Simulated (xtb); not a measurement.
# GFN2-xTB run of C3H4BrF (SMILES FC/C=C/Br)

Aim: the vertical ionisation energy of C3H4BrF at GFN2-xTB, from 2 runs. 

The calculation is run with xtb 6.7.1.

15 further runs of the same task are left out: 15 set aside as unsound or not needed.

**1. The structure to begin with**

The species is C3H4BrF (9 atoms), meant as a singlet with charge 0. As SMILES, `FC/C=C/Br`. The shape is that of a GFN2-xTB optimisation. This is one conformer, not always the lowest.

Bond lengths: F1–C2 1.369 Å, C2–C3 1.494 Å, C3–C4 1.321 Å, C4–Br5 1.886 Å, C2–H6 1.097 Å, C2–H7 1.097 Å, C3–H8 1.080 Å, C4–H9 1.078 Å. Some angles: F1–C2–C3 112.1°, C2–C3–C4 123.5°, C3–C4–Br5 122.5°, F1–C2–H6 107.0°, F1–C2–H7 107.0°, C3–C2–H6 110.7°, C3–C2–H7 110.7°, C2–C3–H8 114.7°, C4–C3–H8 121.9°, C3–C4–H9 123.7°.

**2. Energy and forces at GFN2-xTB**

Input file coord:

```
$coord
      0.894331785740      1.047305115529      3.262725537734  f
      1.816650415386      1.096570275598      0.845633543509  c
      0.060905872997     -0.142485349797     -0.986021297307  c
     -2.119138876155     -1.162427231041     -0.327187181218  c
     -4.296802570390     -2.715593132871     -2.683524480536  br
      2.106723375517      3.088814042485      0.348805648083  h
      3.648834379517      0.125402225630      0.876058134115  h
      0.712011009236     -0.146850617145     -2.920685109177  h
     -2.823477597326     -1.190754225649      1.584176307535  h
$end
```

Run with:

```bash
xtb coord --gfn 2 --grad --json --uhf 0 > coord.out
```

The log of the run:

```text
* xtb version 6.7.1
   ID    Z sym.   atoms
    1    9 f      1
    2    6 c      2-4
    3   35 br     5
    4    1 h      6-9

           -------------------------------------------------
          |                Calculation Setup                |
           -------------------------------------------------

          program call               : xtb coord --gfn 2 --grad --json --uhf 0
          coordinate file            : coord
          omp threads                :                     1

           -------------------------------------------------
          |                 G F N 2 - x T B                 |
           -------------------------------------------------

      * Hamiltonian:
        H0-scaling (s, p, d)           1.850000    2.230000    2.230000
        zeta-weighting                 0.500000
      * Dispersion:
        s8                             2.700000
        a1                             0.520000
        a2                             5.000000
        s9                             5.000000
      * Repulsion:
        kExp                           1.500000    1.000000
        rExp                           1.000000
      * Coulomb:
        alpha                          2.000000
        third order                    shell-resolved
        anisotropic                    true
        a3                             3.000000
        a5                             4.000000
        cn-shift                       1.200000
        cn-exp                         4.000000
        max-rad                        5.000000

          ...................................................
          :                      SETUP                      :
          :.................................................:
          :  # basis functions                  30          :
          :  # atomic orbitals                  29          :
          :  # shells                           15          :
          :  # electrons                        30          :
          :  max. iterations                   250          :
          :  Hamiltonian                  GFN2-xTB          :
          :  restarted?                      false          :
          :  GBSA solvation                  false          :
          :  PC potential                    false          :
          :  electronic temp.          300.0000000     K    :
          :  accuracy                    1.0000000          :
          :  -> integral cutoff          0.2500000E+02      :
          :  -> integral neglect         0.1000000E-07      :
          :  -> SCF convergence          0.1000000E-05 Eh   :
          :  -> wf. convergence          0.1000000E-03 e    :
          :  Broyden damping             0.4000000          :
          :  net charge                          0          :
          :  unpaired electrons                  0          :
          ...................................................

 iter      E             dE          RMSdq      gap      omega  full diag
   1    -17.3656635 -0.173657E+02  0.530E+00    4.92       0.0  T
   2    -17.3938512 -0.281876E-01  0.313E+00    4.31       1.0  T
   3    -17.3927891  0.106206E-02  0.118E+00    4.41       1.0  T
   4    -17.3945936 -0.180451E-02  0.692E-01    4.32       1.0  T
   5    -17.3961276 -0.153403E-02  0.422E-01    4.31       1.0  T
   6    -17.3963653 -0.237664E-03  0.219E-01    4.31       1.0  T
   7    -17.3964409 -0.755536E-04  0.781E-02    4.31       1.0  T
   8    -17.3964537 -0.128026E-04  0.241E-02    4.33       1.4  T
   9    -17.3964542 -0.494235E-06  0.112E-02    4.32       3.0  T
  10    -17.3964542 -0.659640E-07  0.328E-03    4.32      10.2  T
  11    -17.3964542 -0.145433E-07  0.118E-03    4.32      28.2  T
  12    -17.3964542 -0.432593E-09  0.548E-04    4.32      60.8  T
  13    -17.3964542 -0.138175E-08  0.210E-04    4.32     158.7  T

   *** convergence criteria satisfied after 13 iterations ***

         #    Occupation            Energy/Eh            Energy/eV
      -------------------------------------------------------------
         1        2.0000           -0.8450421             -22.9948
       ...           ...                  ...                  ...
         9        2.0000           -0.5152663             -14.0211
        10        2.0000           -0.4955243             -13.4839
        11        2.0000           -0.4895234             -13.3206
        12        2.0000           -0.4706433             -12.8069
        13        2.0000           -0.4648281             -12.6486
        14        2.0000           -0.4191981             -11.4070
        15        2.0000           -0.4107296             -11.1765 (HOMO)
        16                         -0.2518509              -6.8532 (LUMO)
        17                         -0.2099882              -5.7141
        18                          0.0215820               0.5873
        19                          0.0331161               0.9011
        20                          0.0340101               0.9255
       ...                                ...                  ...
        29                          0.5948862              16.1877
      -------------------------------------------------------------
                  HL-Gap            0.1588788 Eh            4.3233 eV
             Fermi-level           -0.3312903 Eh           -9.0149 eV

 SCC (total)                   0 d,  0 h,  0 min,  0.004 sec
 SCC setup                      ...        0 min,  0.000 sec (  1.495%)
 Dispersion                     ...        0 min,  0.000 sec (  0.850%)
 classical contributions        ...        0 min,  0.000 sec (  0.270%)
 integral evaluation            ...        0 min,  0.001 sec ( 17.075%)
 iterations                     ...        0 min,  0.002 sec ( 52.847%)
 molecular gradient             ...        0 min,  0.001 sec ( 26.226%)
 printout                       ...        0 min,  0.000 sec (  1.075%)

         :::::::::::::::::::::::::::::::::::::::::::::::::::::
         ::                     SUMMARY                     ::
         :::::::::::::::::::::::::::::::::::::::::::::::::::::
         :: total energy             -17.243141956475 Eh    ::
         :: gradient norm              0.000276209360 Eh/a0 ::
         :: HOMO-LUMO gap              4.323311270333 eV    ::
         ::.................................................::
         :: SCC energy               -17.396453289411 Eh    ::
         :: -> isotropic ES            0.017881969045 Eh    ::
         :: -> anisotropic ES         -0.000553980440 Eh    ::
         :: -> anisotropic XC         -0.000884912462 Eh    ::
         :: -> dispersion             -0.004810975256 Eh    ::
         :: repulsion energy           0.153311332936 Eh    ::
         :: add. restraining           0.000000000000 Eh    ::
         :: total charge               0.000000000000 e     ::
         :::::::::::::::::::::::::::::::::::::::::::::::::::::

           -------------------------------------------------
          |                Property Printout                |
           -------------------------------------------------

    * Orbital Energies and Occupations

         #    Occupation            Energy/Eh            Energy/eV
      -------------------------------------------------------------
         1        2.0000           -0.8450421             -22.9948
       ...           ...                  ...                  ...
         3        2.0000           -0.6717540             -18.2794
         4        2.0000           -0.6394642             -17.4007
         5        2.0000           -0.5892300             -16.0338
         6        2.0000           -0.5673844             -15.4393
         7        2.0000           -0.5670918             -15.4314
         8        2.0000           -0.5565474             -15.1444
         9        2.0000           -0.5152663             -14.0211
        10        2.0000           -0.4955243             -13.4839
        11        2.0000           -0.4895234             -13.3206
        12        2.0000           -0.4706433             -12.8069
        13        2.0000           -0.4648281             -12.6486
        14        2.0000           -0.4191981             -11.4070
        15        2.0000           -0.4107296             -11.1765 (HOMO)
        16                         -0.2518509              -6.8532 (LUMO)
        17                         -0.2099882              -5.7141
        18                          0.0215820               0.5873
        19                          0.0331161               0.9011
        20                          0.0340101               0.9255
        21                          0.0358805               0.9764
        22                          0.0707991               1.9265
        23                          0.1022505               2.7824
        24                          0.1163958               3.1673
        25                          0.1421111               3.8670
        26                          0.1726151               4.6971
       ...                                ...                  ...
        29                          0.5948862              16.1877
      -------------------------------------------------------------
                  HL-Gap            0.1588788 Eh            4.3233 eV
             Fermi-level           -0.3312903 Eh           -9.0149 eV

     #   Z          covCN         q      C6AA      α(0)
     1   9 f        0.784    -0.249    11.750     4.049
     2   6 c        3.613     0.110    19.242     6.332
     3   6 c        2.977    -0.047    29.151     8.856
     4   6 c        2.830     0.043    27.031     8.520
     5  35 br       1.011    -0.146   189.050    22.169
     6   1 h        0.924     0.070     2.091     2.261
     7   1 h        0.924     0.070     2.091     2.261
     8   1 h        0.926     0.067     2.114     2.274
     9   1 h        0.927     0.082     1.960     2.189

 Mol. C6AA /au·bohr⁶  :       1425.871779
 Mol. C8AA /au·bohr⁸  :      49908.470714
 Mol. α(0) /au        :         58.911553

Wiberg/Mayer (AO) data.
largest (>0.10) Wiberg bond orders for each atom

 ---------------------------------------------------------------------------
     #   Z sym  total        # sym  WBO       # sym  WBO       # sym  WBO
 ---------------------------------------------------------------------------
     1   9 f    1.004 --     2 c    0.943
     2   6 c    3.905 --     3 c    1.016     6 h    0.953     7 h    0.953
                             1 f    0.943
     3   6 c    3.989 --     4 c    1.905     2 c    1.016     8 h    0.961
     4   6 c    3.939 --     3 c    1.905     5 br   1.016     9 h    0.959
     5  35 br   1.146 --     4 c    1.016
     6   1 h    0.995 --     2 c    0.953
     7   1 h    0.995 --     2 c    0.953
     8   1 h    0.995 --     3 c    0.961
     9   1 h    0.993 --     4 c    0.959
 ---------------------------------------------------------------------------

Topologies differ in total number of bonds
Writing topology from bond orders to xtbtopo.mol

molecular dipole:
                 x           y           z       tot (Debye)
 q only:        0.728       0.329      -0.277
   full:        1.126       0.580      -0.032       3.221
molecular quadrupole (traceless):
                xx          xy          yy          xz          yz          zz
 q only:        1.182      -1.286       1.239      -3.658      -2.766      -2.421
  q+dip:        0.934      -3.769       2.556      -7.753      -5.647      -3.490
   full:        0.594      -3.809       2.620      -6.967      -5.187      -3.213

           -------------------------------------------------
          | TOTAL ENERGY              -17.243141956475 Eh   |
          | GRADIENT NORM               0.000276209360 Eh/α |
          | HOMO-LUMO GAP               4.323311270333 eV   |
           -------------------------------------------------

------------------------------------------------------------------------
------------------------------------------------------------------------
 total:
 * wall-time:     0 d,  0 h,  0 min,  0.010 sec
 *  cpu-time:     0 d,  0 h,  0 min,  0.010 sec
 * ratio c/w:     1.000 speedup
 SCF:
 * wall-time:     0 d,  0 h,  0 min,  0.004 sec
 *  cpu-time:     0 d,  0 h,  0 min,  0.004 sec
 * ratio c/w:     1.000 speedup
```

Standard error:

```text
normal termination of xtb
```

It took 0.029 s on 1 thread of Intel Xeon 6975P-C (Granite Rapids), shared host.

[end of part 1 of 2]
